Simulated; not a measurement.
# Ge3P2: a trial structure relaxed, part 2 of 3

Aim: relax a trial structure of Ge3P2 and see where it ends.

DFT PBE, scalar-relativistic, plane waves, PAW. Earlier steps stand in the parts before.

### 3 Rough relaxation on the coarse mesh

The input, input.yaml:

```yaml
crystal:
  lattice:
    - [3.84195673, 0.0, 0.0]
    - [0.0, 3.84195673, 0.0]
    - [0.0, 0.0, 5.43334731]
  atoms:
    - { symbol: Ge, position: [0.0, 0.0, 0.0] }
    - { symbol: Ge, position: [0.5, 0.5, 0.5] }
    - { symbol: Ge, position: [0.0, 0.0, 0.5] }
    - { symbol: P, position: [0.5, 0.0, 0.75] }
    - { symbol: P, position: [0.0, 0.5, 0.25] }
basis:
  ecutwfc: 420
kpoints:
  mp_grid: { grid: [4, 4, 4] }
hamiltonian:
  xc: pbe
scf:
  occupations: { method: gaussian, width: 0.1 }
  lower_state_search: "off"
output:
  forces: true
  stress: true
  eigenvalues: true
relax:
  adjacent_minimum: "off"
  f_tol: 0.04
  max_steps: 70
  cell: { stress_tol: 0.4 }
```

Launch:

```
dft run input.yaml --threads 1 --pin off --max-ram 2048MiB --backend cpu --events-out ev --progress --plain --runs-dir out
```

The program printed:

```text
Warning: RAYON_NUM_THREADS=1 ignored (pool sized by the plan → 1); use --threads N
Engine: dft, x86_64-unknown-linux-gnu
Pseudopotentials: kind: paw
Pseudopotential: Ge, paw, valence charge 14, recommended cutoff 420 eV (normal), Ge.paw
Pseudopotential: P, paw, valence charge 5, recommended cutoff 420 eV (normal), P.paw
Functional definition: PBE
  parameter kappa = 0.804
  parameter beta = 0.06672455060314922
  exchange = pbe_x(kappa = kappa, mu = beta*pi^2/3)
  correlation = pbe_c(beta = beta)
Crystal: 5 atoms, lattice volume = 80.200 Å³
Basis set: ecut = 420 eV, 1539 PW (Γ), exchange–correlation on 54×54×80 points (8 copies of the dense FFT grid, shifted against one another)
Bands: 32, of which v1, the nominal top of the filled ones, is band 26 counted from 1 (25 counted from 0)
Symmetry: 8 space group operations
Space group: P-4m2 (ITA 115), of the structure as read, at distance tolerance 4.3e-5 Å
k-points: 18 of 64 (time reversal used)
Non-local potential: Ge, projectors of the file, l = 0: 2, l = 1: 2, l = 2: 3, l = 3: 1
Non-local potential: P, projectors of the file, l = 0: 2, l = 1: 2, l = 2: 2
PAW form: soft (Blöchl's): semilocal exchange-correlation on the pseudo side does not see the compensation charge
PAW one-centre angular grid: Ge, 590 points (default); XC on 64 Gauss nodes
PAW one-centre angular grid: P, 110 points (default); XC on 64 Gauss nodes
Initial density: superposition of atomic densities (neutral atoms: chi_scale 0, normalization atom), corrected by the library's trained network
Initial wavefunctions: pseudopotential atomic-orbital guess
Functional: x = pbe(κ = 0.804, μ = 0.2195149727645171), c = pbe(β = 0.06672455060314922)
SCF iter   1: F=—  HF=-14391.334664 eV  |F-HF|=—  |Δ(HF+E_count)|=         —  Δρ=4.47e-3  dr2=3.69e-2  ethr=1.77e-3  ⟨swp⟩=7.1  Hψ=2564  notcnv=0
preconditioner: auto → Kerker (q_TF=auto, 2.538 Å⁻¹)  [metal: Δε(μ)=0.018 eV  Ē_g=20.080 eV  σ=0.100 eV  W_gap=0.10  n_scr=20 (ndim 8)  ℏωp=29.9 eV  f_vac=0.006  D(μ)=3.95/eV (n_scr^D=36)]
SCF iter   2: F=—  HF=-14391.326330 eV  |F-HF|=—  |Δ(HF+E_count)|=   8.33e-3  Δρ=2.72e-3  dr2=1.39e-2  ethr=7.09e-5  ⟨swp⟩=1.2  Hψ=724  notcnv=0  defer=1
SCF iter   3: F=—  HF=-14391.325246 eV  |F-HF|=—  |Δ(HF+E_count)|=   1.08e-3  Δρ=1.33e-3  dr2=1.37e-3  ethr=2.67e-5  ⟨swp⟩=2.0  Hψ=943  notcnv=0  defer=1
SCF iter   4: F=—  HF=-14391.324042 eV  |F-HF|=—  |Δ(HF+E_count)|=   1.20e-3  Δρ=4.83e-4  dr2=2.61e-4  ethr=2.63e-6  ⟨swp⟩=2.0  Hψ=1030  notcnv=0  defer=1
SCF iter   5: F=—  HF=-14391.324029 eV  |F-HF|=—  |Δ(HF+E_count)|=   1.31e-5  Δρ=1.91e-4  dr2=4.20e-5  ethr=5.02e-7  ⟨swp⟩=2.0  Hψ=1032  notcnv=0  defer=1
SCF iter   6: F=—  HF=-14391.324061 eV  |F-HF|=—  |Δ(HF+E_count)|=   3.21e-5  Δρ=7.63e-5  dr2=7.00e-6  ethr=8.09e-8  ⟨swp⟩=2.0  Hψ=1031  notcnv=0  defer=1
SCF iter   7: F=—  HF=-14391.324060 eV  |F-HF|=—  |Δ(HF+E_count)|=   1.14e-6  Δρ=5.04e-5  dr2=2.25e-6  ethr=1.35e-8  ⟨swp⟩=2.0  Hψ=1033  notcnv=0  defer=1
SCF iter   8: F=—  HF=-14391.324060 eV  |F-HF|=—  |Δ(HF+E_count)|=   3.12e-7  Δρ=1.60e-5  dr2=3.03e-7  ethr=4.32e-9  ⟨swp⟩=2.0  Hψ=1032  notcnv=0  defer=1
SCF iter   9: F=-14391.324060 eV  HF=-14391.324060 eV  |F-HF|=9.53e-9  |Δ(HF+E_count)|=   6.40e-8  Δρ=4.21e-6  dr2=1.90e-8  ethr=1.92e-10  ⟨swp⟩=9.6  Hψ=2547  notcnv=0
SCF 1 converged in 9 iterations: F = -14391.324060 eV  dr2 = 1.90e-8
relax step   1: F+E_penalty+E_count = -14391.32405980 eV  Δ(F+E_penalty+E_count) = +0.000e0 eV  max|allowed force component| = 1.657e0 eV/Å  Δτ_max = 0.0000 Å  P = +34.895 GPa  Ω = 80.200 Å³  (9 SCF iters, dr2 threshold 1.00e-7 eV, accepted)
Crystal: 5 atoms, lattice volume = 92.551 Å³
Basis set: ecut = 420 eV, 1827 PW (Γ), exchange–correlation on 54×54×80 points (8 copies of the dense FFT grid, shifted against one another)
Initial density: handed on by an earlier stage of this run
Initial wavefunctions: those handed on with the density
iter 1 solved again at ethr=1.44e-4 eV; its pass at ethr=3.10e-3 eV (dr2=7.49e-2 eV) is discarded
SCF iter   1: F=—  HF=-14393.196150 eV  |F-HF|=—  |Δ(HF+E_count)|=         —  Δρ=7.32e-3  dr2=7.58e-2  ethr=1.44e-4  ⟨swp⟩=1.6  Hψ=3053  notcnv=0
preconditioner: auto → LDOS  [insulator: Δε(μ)=0.108 eV  Ē_g=19.576 eV  σ=0.100 eV  W_gap=0.54  n_scr=28 (ndim 8)  ℏωp=27.8 eV  f_vac=0.032  D(μ)=2.49/eV (n_scr^D=20)  ε∞_Penn≈3.0  β→1.0]
SCF iter   2: F=—  HF=-14393.183742 eV  |F-HF|=—  |Δ(HF+E_count)|=   1.24e-2  Δρ=2.74e-3  dr2=8.33e-3  ethr=1.44e-4  ⟨swp⟩=2.0  Hψ=868  notcnv=0
SCF iter   3: F=—  HF=-14393.183596 eV  |F-HF|=—  |Δ(HF+E_count)|=   1.46e-4  Δρ=1.11e-3  dr2=2.58e-3  ethr=1.60e-5  ⟨swp⟩=2.0  Hψ=1050  notcnv=0
SCF iter   4: F=—  HF=-14393.183016 eV  |F-HF|=—  |Δ(HF+E_count)|=   5.79e-4  Δρ=4.11e-4  dr2=3.57e-4  ethr=4.96e-6  ⟨swp⟩=2.0  Hψ=1044  notcnv=0
SCF iter   5: F=—  HF=-14393.182999 eV  |F-HF|=—  |Δ(HF+E_count)|=   1.73e-5  Δρ=1.58e-4  dr2=2.66e-5  ethr=6.86e-7  ⟨swp⟩=2.0  Hψ=1049  notcnv=0
SCF iter   6: F=—  HF=-14393.182982 eV  |F-HF|=—  |Δ(HF+E_count)|=   1.69e-5  Δρ=2.64e-5  dr2=6.87e-7  ethr=5.12e-8  ⟨swp⟩=2.0  Hψ=1050  notcnv=0
SCF iter   7: F=-14393.182982 eV  HF=-14393.182982 eV  |F-HF|=1.03e-8  |Δ(HF+E_count)|=   2.10e-7  Δρ=5.12e-6  dr2=2.18e-8  ethr=9.62e-10  ⟨swp⟩=7.2  Hψ=2548  notcnv=0
SCF 2 converged in 7 iterations: F = -14393.182982 eV  dr2 = 2.18e-8
relax step   2: F+E_penalty+E_count = -14393.18298247 eV  Δ(F+E_penalty+E_count) = -1.859e0 eV  max|allowed force component| = 7.407e-1 eV/Å  Δτ_max = 0.0068 Å  P = +14.913 GPa  Ω = 92.551 Å³  energy of the carried Pulay correction = -3.220e-3 eV  (7 SCF iters, dr2 threshold 5.00e-7 eV, accepted)
Crystal: 5 atoms, lattice volume = 102.619 Å³
Basis set: ecut = 420 eV, 1971 PW (Γ), exchange–correlation on 54×54×80 points (8 copies of the dense FFT grid, shifted against one another)
iter 1 solved again at ethr=8.49e-5 eV; its pass at ethr=3.10e-3 eV (dr2=4.41e-2 eV) is discarded
SCF iter   1: F=—  HF=-14393.857314 eV  |F-HF|=—  |Δ(HF+E_count)|=         —  Δρ=5.29e-3  dr2=4.44e-2  ethr=8.49e-5  ⟨swp⟩=1.9  Hψ=3064  notcnv=0
preconditioner: auto → LDOS  [metal: Δε(μ)=0.043 eV  Ē_g=19.222 eV  σ=0.100 eV  W_gap=0.23  n_scr=28 (ndim 8)  ℏωp=26.4 eV  f_vac=0.044  D(μ)=3.33/eV (n_scr^D=28)  β→1.0]
SCF iter   2: F=—  HF=-14393.849875 eV  |F-HF|=—  |Δ(HF+E_count)|=   7.44e-3  Δρ=1.79e-3  dr2=3.62e-3  ethr=8.49e-5  ⟨swp⟩=2.0  Hψ=766  notcnv=0
SCF iter   3: F=—  HF=-14393.850223 eV  |F-HF|=—  |Δ(HF+E_count)|=   3.49e-4  Δρ=8.30e-4  dr2=1.73e-3  ethr=6.96e-6  ⟨swp⟩=2.0  Hψ=779  notcnv=0
SCF iter   4: F=—  HF=-14393.849832 eV  |F-HF|=—  |Δ(HF+E_count)|=   3.92e-4  Δρ=2.33e-4  dr2=6.21e-5  ethr=3.32e-6  ⟨swp⟩=2.0  Hψ=933  notcnv=0
SCF iter   5: F=—  HF=-14393.849863 eV  |F-HF|=—  |Δ(HF+E_count)|=   3.09e-5  Δρ=1.09e-4  dr2=7.27e-6  ethr=1.19e-7  ⟨swp⟩=2.1  Hψ=1054  notcnv=0
SCF iter   6: F=—  HF=-14393.849855 eV  |F-HF|=—  |Δ(HF+E_count)|=   7.52e-6  Δρ=2.16e-5  dr2=7.46e-7  ethr=1.40e-8  ⟨swp⟩=2.0  Hψ=1049  notcnv=0
SCF iter   7: F=-14393.849855 eV  HF=-14393.849855 eV  |F-HF|=8.05e-8  |Δ(HF+E_count)|=   2.69e-7  Δρ=6.18e-6  dr2=1.17e-7  ethr=9.62e-10  ⟨swp⟩=6.5  Hψ=2296  notcnv=0
SCF 3 converged in 7 iterations: F = -14393.849855 eV  dr2 = 1.17e-7
relax step   3: F+E_penalty+E_count = -14393.84985518 eV  Δ(F+E_penalty+E_count) = -6.669e-1 eV  max|allowed force component| = 4.058e-1 eV/Å  Δτ_max = 0.0095 Å  P = +6.264 GPa  Ω = 102.619 Å³  energy of the carried Pulay correction = -5.526e-3 eV  (7 SCF iters, dr2 threshold 5.00e-7 eV, accepted)
[... from here on, the SCF cycles and remarks between the steps are left out ...]
relax step   4: F+E_penalty+E_count = -14394.05078531 eV  Δ(F+E_penalty+E_count) = -2.009e-1 eV  max|allowed force component| = 2.870e-1 eV/Å  Δτ_max = 0.0190 Å  P = +0.690 GPa  Ω = 110.182 Å³  energy of the carried Pulay correction = -7.100e-3 eV  (7 SCF iters, dr2 threshold 5.00e-7 eV, accepted)
relax step   5: F+E_penalty+E_count = -14394.08802475 eV  Δ(F+E_penalty+E_count) = -3.724e-2 eV  max|allowed force component| = 3.256e-1 eV/Å  Δτ_max = 0.0268 Å  P = -0.940 GPa  Ω = 111.600 Å³  energy of the carried Pulay correction = -7.382e-3 eV  (6 SCF iters, dr2 threshold 5.00e-7 eV, accepted)
relax step   6: F+E_penalty+E_count = -14394.15134869 eV  Δ(F+E_penalty+E_count) = -6.332e-2 eV  max|allowed force component| = 1.976e-1 eV/Å  Δτ_max = 0.0752 Å  P = -2.492 GPa  Ω = 110.691 Å³  energy of the carried Pulay correction = -7.202e-3 eV  (6 SCF iters, dr2 threshold 5.00e-7 eV, accepted)
relax step   7: F+E_penalty+E_count = -14394.17235390 eV  Δ(F+E_penalty+E_count) = -2.101e-2 eV  max|allowed force component| = 4.460e-1 eV/Å  Δτ_max = 0.1459 Å  P = -1.454 GPa  Ω = 104.931 Å³  energy of the carried Pulay correction = -6.020e-3 eV  (7 SCF iters, dr2 threshold 5.00e-7 eV, accepted)
relax step   8: F+E_penalty+E_count = -14394.21687296 eV  Δ(F+E_penalty+E_count) = -4.452e-2 eV  max|allowed force component| = 6.153e-2 eV/Å  Δτ_max = 0.0896 Å  P = -1.071 GPa  Ω = 106.810 Å³  energy of the carried Pulay correction = -6.414e-3 eV  (6 SCF iters, dr2 threshold 5.00e-7 eV, accepted)
relax step   9: F+E_penalty+E_count = -14394.22910701 eV  Δ(F+E_penalty+E_count) = -1.223e-2 eV  max|allowed force component| = 6.115e-2 eV/Å  Δτ_max = 0.0123 Å  P = -0.468 GPa  Ω = 105.084 Å³  energy of the carried Pulay correction = -6.053e-3 eV  (5 SCF iters, dr2 threshold 5.00e-7 eV, accepted)
relax step  10: F+E_penalty+E_count = -14394.23099133 eV  Δ(F+E_penalty+E_count) = -1.884e-3 eV  max|allowed force component| = 5.613e-3 eV/Å  Δτ_max = 0.0098 Å  P = -0.097 GPa  Ω = 104.468 Å³  energy of the carried Pulay correction = -5.922e-3 eV  (4 SCF iters, dr2 threshold 5.00e-7 eV, accepted)
relax step  11: F+E_penalty+E_count = -14394.37769769 eV  Δ(F+E_penalty+E_count) = -1.467e-1 eV  max|allowed force component| = 1.528e-3 eV/Å  Δτ_max = 0.0000 Å  P = +1.849 GPa  Ω = 104.468 Å³  stress off target by 4.45e0 GPa  SCF on the basis re-selected at this cell (its energy is not comparable with the rows above)  (8 SCF iters)
relax step  12: F+E_penalty+E_count = -14394.44497112 eV  Δ(F+E_penalty+E_count) = -6.727e-2 eV  max|allowed force component| = 1.172e-2 eV/Å  Δτ_max = 0.0130 Å  P = +0.831 GPa  Ω = 105.676 Å³  energy of the carried Pulay correction = -2.186e-4 eV  (6 SCF iters, dr2 threshold 5.00e-7 eV, accepted)
relax step  13: F+E_penalty+E_count = -14394.51711417 eV  Δ(F+E_penalty+E_count) = -7.214e-2 eV  max|allowed force component| = 1.054e-1 eV/Å  Δτ_max = 0.0202 Å  P = +0.092 GPa  Ω = 105.876 Å³  energy of the carried Pulay correction = -2.620e-4 eV  (6 SCF iters, dr2 threshold 5.00e-7 eV, accepted)
relax step  14: F+E_penalty+E_count = -14394.50715835 eV  Δ(F+E_penalty+E_count) = +9.956e-3 eV  max|allowed force component| = 2.420e-1 eV/Å  Δτ_max = 0.0162 Å  P = +0.240 GPa  Ω = 104.798 Å³  energy of the carried Pulay correction = -6.898e-5 eV  (6 SCF iters, dr2 threshold 5.00e-7 eV, rejected (line search))
relax step  15: F+E_penalty+E_count = -14394.52736382 eV  Δ(F+E_penalty+E_count) = -1.025e-2 eV  max|allowed force component| = 3.157e-2 eV/Å  Δτ_max = 0.0005 Å  P = +0.042 GPa  Ω = 105.573 Å³  energy of the carried Pulay correction = -2.063e-4 eV  (7 SCF iters, accepted)
Basis set: ecut = 420 eV, 2073 PW (Γ), exchange–correlation on 54×54×100 points (8 copies of the dense FFT grid, shifted against one another)
iter 1 solved again at ethr=2.94e-7 eV; its pass at ethr=3.10e-3 eV (dr2=1.53e-4 eV) is discarded
SCF iter   1: F=—  HF=-14394.500533 eV  |F-HF|=—  |Δ(HF+E_count)|=         —  Δρ=1.65e-3  dr2=9.54e-5  ethr=2.94e-7  ⟨swp⟩=3.5  Hψ=3831  notcnv=0
preconditioner: auto → LDOS  [metal: Δε(μ)=0.064 eV  Ē_g=19.247 eV  σ=0.100 eV  W_gap=0.35  n_scr=28 (ndim 8)  ℏωp=26.1 eV  f_vac=0.018  D(μ)=3.39/eV (n_scr^D=28)  β→1.0]
SCF iter   2: F=—  HF=-14394.530085 eV  |F-HF|=—  |Δ(HF+E_count)|=   2.96e-2  Δρ=1.04e-4  dr2=2.47e-5  ethr=1.83e-7  ⟨swp⟩=3.3  Hψ=1194  notcnv=0
SCF iter   3: F=—  HF=-14394.530068 eV  |F-HF|=—  |Δ(HF+E_count)|=   1.64e-5  Δρ=6.01e-5  dr2=3.09e-6  ethr=4.75e-8  ⟨swp⟩=2.0  Hψ=1049  notcnv=0
SCF iter   4: F=—  HF=-14394.530083 eV  |F-HF|=—  |Δ(HF+E_count)|=   1.50e-5  Δρ=2.84e-5  dr2=9.40e-7  ethr=5.94e-9  ⟨swp⟩=2.0  Hψ=1053  notcnv=0
SCF iter   5: F=—  HF=-14394.530084 eV  |F-HF|=—  |Δ(HF+E_count)|=   7.40e-7  Δρ=1.05e-5  dr2=2.56e-7  ethr=1.81e-9  ⟨swp⟩=2.0  Hψ=1049  notcnv=0
SCF iter   6: F=—  HF=-14394.530084 eV  |F-HF|=—  |Δ(HF+E_count)|=   3.68e-8  Δρ=2.39e-6  dr2=1.17e-8  ethr=4.92e-10  ⟨swp⟩=3.0  Hψ=1144  notcnv=0
SCF iter   7: F=-14394.530084 eV  HF=-14394.530084 eV  |F-HF|=3.07e-10  |Δ(HF+E_count)|=   1.24e-9  Δρ=5.36e-7  dr2=4.76e-10  ethr=6.15e-12  ⟨swp⟩=6.9  Hψ=2388  notcnv=0
SCF 16 converged in 7 iterations: F = -14394.530084 eV  dr2 = 4.76e-10
relax step  16: F+E_penalty+E_count = -14394.53008415 eV  Δ(F+E_penalty+E_count) = -2.720e-3 eV  max|allowed force component| = 3.142e-2 eV/Å  Δτ_max = 0.0000 Å  P = +0.097 GPa  Ω = 105.573 Å³  stress off target by 1.77e-1 GPa  SCF on the basis re-selected at this cell (its energy is not comparable with the rows above)  (7 SCF iters)
basis re-selected at this cell: Δ(F+E_penalty+E_count) = -2.720e-3 eV, ΔP = +0.055 GPa vs the last step (what re-selecting the basis moved, of the pressure what is left beyond the Pulay correction that the steps carried, after the strain that the cell walked since its last selection, with what the two solves' SCF thresholds leave and, on support functions, any second-order correction that the steps lacked; it is no measure of the basis error at this ecutwfc). The dense FFT grid was sized anew with the basis: this SCF ran on 27×27×50 points, the steps before it on 27×27×45, so part of this shift can come from that change (see relax.cell in the input reference). This SCF's stress stands 1.77e-1 GPa from its target on what of the cell is left free (relax.cell.stress_tol is 4.00e-1 GPa) and its largest allowed force component is 3.14e-2 eV/Å (relax.f_tol is 4.00e-2 eV/Å): within both
SCF converged after 7 iterations
Free energy (F): -14394.530084 eV
Harris-Foulkes:  -14394.530084 eV  (|F-HF|=3.07e-10)
Internal energy: -14394.513132 eV  (E = F + TS)
E sigma→0 (E₀):  -14394.521608 eV
Entropy (-TS):   -0.016952 eV (-3.390 meV/atom)
Fermi energy:    7.968393 eV
--- Per-component energies (eV) ---
  E_band       = -449.146137
  E_kinetic    = 467.724744
  E_local      = -8038.513629  (includes V_loc(G=0)·N_el)
  E_nonlocal   = 1315.977113
  E_hartree    = 3528.237618
  E_xc         = -347.408462
  E_vxc        = -312.084799  (∫ρ·V_xc dr)
  E_paw        = -7190.117403  (= ΣΔE_a)
  E_vpaw       = -938.726344  (= ΣTr[D̂ρ^β])
  E_aug_tail   = 0.000914  (compensation charges beyond the density's cutoff)
  E_ewald      = -4130.414027
  E_smearing   = -0.016952  (= −TS)
  E_closure    = 0.000000  (closes the sum)
  Σ components = -14394.530084   (vs F -14394.530084, Δ=0.00e0)
--- Forces (eV/Å), atoms counted from 1 ---
  atom   1  Ge    -0.00000000    -0.00000000     0.00000000
  atom   2  Ge    -0.00000000     0.00000000     0.00000000
  atom   3  Ge    -0.00000000    -0.00000000     0.00000000
  atom   4  P      0.00000000     0.00000000    -0.03141681
  atom   5  P      0.00000000    -0.00000000     0.03141681
  max |Σ_I F_I| component: 1.79e-16 eV/Å
--- Stress (GPa, compression-positive) ---
        0.057630       0.000000      -0.000000
        0.000000       0.057630      -0.000000
       -0.000000      -0.000000       0.176584
  P = ⅓ Tr σ = 0.0973 GPa (0.973 kbar)
--- Band table (eV; the first three rows and the last of 18) ---
  k-point 0: bands = ["-16.9583", "-16.9061", "-16.8891", "-16.8743", "-16.8743", "-16.7827", "-16.7827", "-16.7761", "-16.7718", "-16.7405", "-16.6814", "-16.6728", "-16.6728", "-16.6262", "-16.5661", "-5.3420", "-3.0650", "-2.7533", "3.7489", "4.5060", "4.7223", "4.7929", "4.7929", "6.7134", "6.7134", "7.8719", "7.8719", "8.5591", "9.8191", "10.2055", "11.5632", "13.2144"]
  k-point 1: bands = ["-16.9583", "-16.9059", "-16.8891", "-16.8743", "-16.8743", "-16.7827", "-16.7827", "-16.7761", "-16.7720", "-16.7405", "-16.6814", "-16.6728", "-16.6728", "-16.6262", "-16.5661", "-5.1883", "-3.9547", "-1.6701", "2.3147", "4.6440", "4.9213", "4.9213", "6.0895", "6.1892", "6.1892", "8.5240", "8.5240", "8.5544", "9.4753", "10.0172", "11.6150", "12.7342"]
  k-point 2: bands = ["-16.9583", "-16.9057", "-16.8891", "-16.8742", "-16.8742", "-16.7828", "-16.7828", "-16.7761", "-16.7721", "-16.7405", "-16.6814", "-16.6728", "-16.6728", "-16.6262", "-16.5661", "-4.8003", "-4.6379", "-0.8147", "1.2701", "4.6519", "5.1434", "5.1434", "5.7307", "5.7307", "7.4042", "8.0238", "9.1059", "9.1059", "9.5002", "9.7462", "11.1980", "12.0377"]
  k-point 17: bands = ["-16.9142", "-16.9129", "-16.8816", "-16.8816", "-16.8440", "-16.7884", "-16.7884", "-16.7667", "-16.7560", "-16.7462", "-16.6717", "-16.6717", "-16.6551", "-16.6402", "-16.6392", "-1.9934", "-1.9934", "-0.9639", "-0.1946", "0.1271", "2.5423", "2.5423", "4.5123", "4.5263", "6.5515", "6.8004", "6.8004", "7.5426", "9.9505", "10.1663", "10.1663", "14.2614"]
--- Relaxed structure (14 steps of the walk, 13 accepted, 2 SCFs on fresh bases) ---
  F+E_penalty+E_count = -14394.53008415 eV   max|allowed force component| = 3.142e-2 eV/Å   (the final SCF, on the basis selected at the relaxed cell)
  cell:  # Å, volume = 105.5735 Å³
    - [3.8031484893548786, 6.863234076253521e-34, -6.039645987103098e-32]
    - [6.863234076253521e-34, 3.8031484893548786, 0.0]
    - [-8.541349261208081e-32, 0.0, 7.299080879518635]
  atoms:
    - { symbol: Ge, position: [-9.684899945648632e-33, -4.399572040643261e-84, 1.0855296894910154e-18] }
    - { symbol: Ge, position: [0.49999999999999994, 0.49999999999999994, 0.5] }
    - { symbol: Ge, position: [-4.321109603079254e-33, 0.0, 0.5] }
    - { symbol: P, position: [0.49999999999999994, -3.2256191548645126e-66, 0.7958740821264949] }
    - { symbol: P, position: [7.92036330958843e-34, 0.49999999999999994, 0.20412591787350487] }
```

It took 82 s on 1 thread of Intel Xeon Platinum 8488C (Sapphire Rapids), shared host; peak memory 0.41 GiB.

Relaxation path:

| step | E - E(step 1) (eV/cell) | largest force component (eV/Å) | pressure (GPa) | volume (Å³) |
| --- | --- | --- | --- | --- |
| 1 | 0.0000 | 1.6573 | 34.90 | 80.20 |
| 2 | -1.8589 | 0.7407 | 14.91 | 92.55 |
| 3 | -2.5258 | 0.4058 | 6.26 | 102.62 |
| 4 | -2.7267 | 0.2870 | 0.69 | 110.18 |
| 5 | -2.7640 | 0.3256 | -0.94 | 111.60 |
| 6 | -2.8273 | 0.1976 | -2.49 | 110.69 |
| 7 | -2.8483 | 0.4460 | -1.45 | 104.93 |
| 8 | -2.8928 | 0.0615 | -1.07 | 106.81 |
| 9 | -2.9050 | 0.0611 | -0.47 | 105.08 |
| 10 | -2.9069 | 0.0056 | -0.10 | 104.47 |
| 11 | -3.0536 | 0.0015 | 1.85 | 104.47 |
| 12 | -3.1209 | 0.0117 | 0.83 | 105.68 |
| 13 | -3.1931 | 0.1054 | 0.09 | 105.88 |
| 14 | -3.1831 | 0.2420 | 0.24 | 104.80 |
| 15 | -3.2033 | 0.0316 | 0.04 | 105.57 |
| 16 | -3.2060 | 0.0314 | 0.10 | 105.57 |

Step 1 is the start. Steps 11, 16 each repeat the geometry before them on a plane-wave basis chosen anew, so the energy can jump there without any move. Step 14 was tried and not accepted.

|  | before | after | change |
| --- | --- | --- | --- |
| a (Å) | 3.842 | 3.803 | -1.0 % |
| b (Å) | 3.842 | 3.803 | -1.0 % |
| c (Å) | 5.433 | 7.299 | +34.3 % |
| volume (Å³/atom) | 16.04 | 21.11 | +31.6 % |
| shortest distance (Å) | 2.353 | 2.416 | +2.7 % |
| space group (0.01 Å) | P-4m2 | P-4m2 | same |

Forces and stress were held to the start's 8 operations: a distortion of lower symmetry was not tested.

[end of part 2 of 3]
